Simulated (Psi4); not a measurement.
# SnGeH6 (SMILES [GeH3][SnH3]) at MP3/def2-SVP (core potential)

What is the energy change on altering one bond length of SnGeH6 at MP3/def2-SVP (core potential)? 

The results are computed with Psi4 1.11.

6 further runs of the same task are left out: 3 that didn't finish, 3 set aside as unsound or not needed. Runs told in other sessions of the task aren't counted.

**1. The system as given**

SnGeH6 has 8 atoms, charge 0, and is taken as a singlet. SMILES: `[GeH3][SnH3]`. The shape is that of a PBE0-D4/def2-TZVP optimisation.

Bond lengths: Ge1–Sn2 2.595 Å, Ge1–H3 1.538 Å, Ge1–H4 1.538 Å, Ge1–H5 1.538 Å, Sn2–H6 1.707 Å, Sn2–H7 1.707 Å, Sn2–H8 1.707 Å. Some angles: Ge1–Sn2–H6 110.4°, Ge1–Sn2–H7 110.5°, Ge1–Sn2–H8 110.4°, Sn2–Ge1–H3 110.4°, Sn2–Ge1–H4 110.4°, Sn2–Ge1–H5 110.4°, H6–Sn2–H7 108.5°, H6–Sn2–H8 108.5°, H7–Sn2–H8 108.5°, H3–Ge1–H4 108.5°.

**2. The energy at MP3/def2-SVP (core potential)**

File geh6sn.json:

```json
{
  "schema_name": "qcschema_input",
  "schema_version": 1,
  "molecule": {
    "schema_name": "qcschema_molecule",
    "schema_version": 2,
    "symbols": ["Ge", "Sn", "H", "H", "H", "H", "H", "H"],
    "geometry": [-1.42504247, 0.54008373, -1.96777181, 1.42012918, -0.54858749, 1.87517523, -3.45971059, 2.47043896, -1.20847986, -2.74652795, -1.84928599, -2.96120084, 0.16535104, 1.67524221, -4.11828014, -0.35451262, -1.76273653, 4.28060762, 3.64906115, -2.72914247, 1.04653033, 2.92510707, 2.09589524, 2.94816173],
    "molecular_charge": 0,
    "molecular_multiplicity": 1,
    "fix_symmetry": "c1"
  },
  "driver": "energy",
  "model": {
    "method": "mp3",
    "basis": "def2-SVP"
  },
  "keywords": {
    "puream": true,
    "e_convergence": 1e-09,
    "d_convergence": 1e-08,
    "scf_type": "pk",
    "num_frozen_docc": 13,
    "mp_type": "conv"
  }
}
```

On the command line:

```console
$ psi4 --qcschema geh6sn.json -n 1 --memory 2200MB
```

stdout:

```text
[...]
    !!!  WARNING: ECP capability is in beta. Please check occupations closely.  !!!
[...]
  Running in c1 symmetry.
[...]
  Nuclear repulsion =  223.743527044746543
[...]
  Multiplicity = 1
[...]
  Nalpha       = 30
  Nbeta        = 30
[...]
    Number of basis functions: 88
[...]
   @RHF iter   1: -2290.67585326753897   -4.34580e+00   2.43064e-02 ADIIS/DIIS
[...]
   @RHF iter  11: -2291.91582458531457   -3.18323e-12   2.34716e-09 DIIS
[...]
    Orbital Energies [Eh]
    ---------------------
    Doubly Occupied:
       1A   -405.199516     2A    -52.127699     3A    -46.229022
       4A    -46.228533     5A    -46.228533     6A     -7.183423
       7A     -5.863149     8A     -5.161538     9A     -5.161001
      10A     -5.161001    11A     -4.052122    12A     -4.051689
      13A     -4.051688    14A     -1.634729    15A     -1.634728
      16A     -1.633715    17A     -1.631213    18A     -1.631213
      19A     -1.320500    20A     -1.320499    21A     -1.318478
      22A     -1.314293    23A     -1.314292    24A     -0.741439
      25A     -0.650858    26A     -0.479151    27A     -0.479143
      28A     -0.441491    29A     -0.441478    30A     -0.377909
[...]
  @RHF Final Energy: -2291.91582458531457
   => Energetics <=
    Nuclear Repulsion Energy =            223.7435270447465427
    One-Electron Energy =               -3721.1906162047266662
    Two-Electron Energy =                1205.5312645746657836
    Total Energy =                      -2291.9158245853145672
[...]
 Multipole Moments:
 ------------------------------------------------------------------------------------
     Multipole            Electronic (a.u.)      Nuclear  (a.u.)        Total (a.u.)
 ------------------------------------------------------------------------------------
 L = 1.  Multiply by 2.5417464519 to convert [e a0] to [Debye]
 Dipole X            :         33.7051851          -33.7272120           -0.0220269
 Dipole Y            :        -12.8968428           12.9052945            0.0084517
 Dipole Z            :         45.5220035          -45.5524115           -0.0304080
 Magnitude           :                                                    0.0384872
[...]
	SCS-MP2 Total Energy (a.u.)        : -2292.27244330182839
	SOS-MP2 Total Energy (a.u.)        : -2292.26994418020013
[...]
	SOS-PI-MP2 Total Energy (a.u.)     : -2292.29718414903755
[...]
	MP2 Total Energy (a.u.)            : -2292.27744154508309
[...]
	SCS-MP3 Total Energy (a.u.)        : -2292.27751668166684
[...]
	MP3 Total Energy (a.u.)            : -2292.29773506443689
[...]
```

The result, in JSON:

```text
{
 "driver": "energy",
 "model": {
  "method": "mp3",
  "basis": "def2-SVP"
 },
 "success": true,
 "return_result": -2292.297735064437,
 "properties": {
  "calcinfo_nbasis": 88,
  "calcinfo_nmo": 88,
  "calcinfo_nalpha": 30,
  "calcinfo_nbeta": 30,
  "calcinfo_natom": 8,
  "nuclear_repulsion_energy": 223.74352704474654,
  "return_energy": -2292.297735064437,
  "scf_one_electron_energy": -3721.1906162047267,
  "scf_two_electron_energy": 1205.5312645746658,
  "scf_dipole_moment": [-0.02202686560985967, 0.008451712366120745, -0.030408000884506237],
  "scf_total_energy": -2291.9158245853146,
  "scf_iterations": 11,
  "mp2_same_spin_correlation_energy": -0.08921727139463885,
  "mp2_opposite_spin_correlation_energy": -0.27239968837367484,
  "mp2_singles_energy": 0.0,
  "mp2_doubles_energy": -0.3616169597683137,
  "mp2_correlation_energy": -0.3616169597685257,
  "mp2_total_energy": -2292.277441545083
 }
}
```

Wall time 5.7 s (1 thread of Intel Xeon 6975P-C (Granite Rapids), shared host); peak memory 0.53 GiB.

**3. The distorted shape at the same level**

File run.py:

```python
import psi4

psi4.set_memory(2200000000)
psi4.set_num_threads(1)
psi4.core.set_output_file('output.dat', False)

molecule = psi4.geometry("""
0 1
Ge    -1.006600     0.105576    -0.699873
Sn     0.499000    -0.470524     1.333727
H     -2.083300     1.127076    -0.298073
H     -1.705900    -1.158824    -1.225573
H      0.087500     0.886500    -2.179300
H     -0.440100    -1.113024     2.606627
H      1.678500    -1.624424     0.895227
H      1.295400     0.928876     1.901527
symmetry c1
""")

options = {'basis': 'def2-SVP', 'puream': True, 'e_convergence': 1e-09, 'd_convergence': 1e-08, 'scf_type': 'pk', 'num_frozen_docc': 13, 'mp_type': 'conv'}
psi4.set_options(options)

result, w = psi4.energy('mp3', return_wfn=True)
print(f'mp3 energy: {result:.10f} Eh')
```

On the command line:

```console
$ python run.py
```

output.dat:

```text
[...]
    !!!  WARNING: ECP capability is in beta. Please check occupations closely.  !!!
[...]
  Running in c1 symmetry.
[...]
  Nuclear repulsion =  220.817860951868454
[...]
  Multiplicity = 1
[...]
  Nalpha       = 30
  Nbeta        = 30
[...]
    Number of basis functions: 88
[...]
   @RHF iter   1: -2290.54641682126748   -4.48392e+00   2.44565e-02 ADIIS/DIIS
[...]
   @RHF iter  11: -2291.87597815840672   -2.72848e-12   3.49494e-09 DIIS
[...]
    Orbital Energies [Eh]
    ---------------------
    Doubly Occupied:
       1A   -405.219159     2A    -52.145974     3A    -46.247567
       4A    -46.246944     5A    -46.246591     6A     -7.201047
       7A     -5.869283     8A     -5.179192     9A     -5.178378
      10A     -5.178082    11A     -4.058480    12A     -4.057743
      13A     -4.057707    14A     -1.651986    15A     -1.651749
      16A     -1.651065    17A     -1.648868    18A     -1.648173
      19A     -1.326547    20A     -1.326515    21A     -1.324901
      22A     -1.320468    23A     -1.320338    24A     -0.732752
      25A     -0.649710    26A     -0.486867    27A     -0.455222
      28A     -0.445905    29A     -0.418646    30A     -0.377008
[...]
  @RHF Final Energy: -2291.87597815840672
   => Energetics <=
    Nuclear Repulsion Energy =            220.8178609518684539
    One-Electron Energy =               -3714.7419386596284312
    Two-Electron Energy =                1202.0480995493533101
    Total Energy =                      -2291.8759781584067241
[...]
 Multipole Moments:
 ------------------------------------------------------------------------------------
     Multipole            Electronic (a.u.)      Nuclear  (a.u.)        Total (a.u.)
 ------------------------------------------------------------------------------------
 L = 1.  Multiply by 2.5417464519 to convert [e a0] to [Debye]
 Dipole X            :         33.2275467          -33.3944167           -0.1668700
 Dipole Y            :        -13.2937631           13.1428300           -0.1509331
 Dipole Z            :         46.3060824          -46.0024129            0.3036695
 Magnitude           :                                                    0.3779439
[...]
	SCS-MP2 Total Energy (a.u.)        : -2292.23326077742013
	SOS-MP2 Total Energy (a.u.)        : -2292.23123958998485
[...]
	SOS-PI-MP2 Total Energy (a.u.)     : -2292.25856739241408
[...]
	MP2 Total Energy (a.u.)            : -2292.23730315229068
[...]
	SCS-MP3 Total Energy (a.u.)        : -2292.23867878997135
[...]
	MP3 Total Energy (a.u.)            : -2292.25897520249509
[...]
```

Standard output:

```text
mp3 energy: -2292.2589752025 Eh
```

Run time: 5.7 s. Hardware: 1 thread of Intel Xeon 6975P-C (Granite Rapids), shared host; peak memory 0.53 GiB.

**4. Summary of results**

At MP3/def2-SVP (core potential), 13 core orbitals frozen:

| quantity | value |
| --- | --- |
| first shape: total energy | -2292.29774 Eh |
| first shape: HOMO energy (Hartree–Fock orbitals) | -10.28 eV |
| first shape: LUMO energy (Hartree–Fock orbitals) | 3.28 eV |
| first shape: HOMO–LUMO gap (Hartree–Fock orbitals) | 13.56 eV |
| first shape: correlation energy (13 core orbitals frozen) | -381.9 mEh |
| distorted shape: total energy | -2292.25898 Eh |
| distorted shape: HOMO energy (Hartree–Fock orbitals) | -10.26 eV |
| distorted shape: LUMO energy (Hartree–Fock orbitals) | 2.26 eV |
| distorted shape: HOMO–LUMO gap (Hartree–Fock orbitals) | 12.52 eV |
| distorted shape: correlation energy (13 core orbitals frozen) | -383.0 mEh |
| energy change with the Ge1–H5 bond stretched from 1.538 to 1.999 Å | 1.055 eV |

**Reading.** With the Ge1–H5 bond stretched from 1.538 to 1.999 Å the energy rises by 1.05 eV (24 kcal/mol). The first shape isn't relaxed at this level, so the change isn't measured from a minimum.
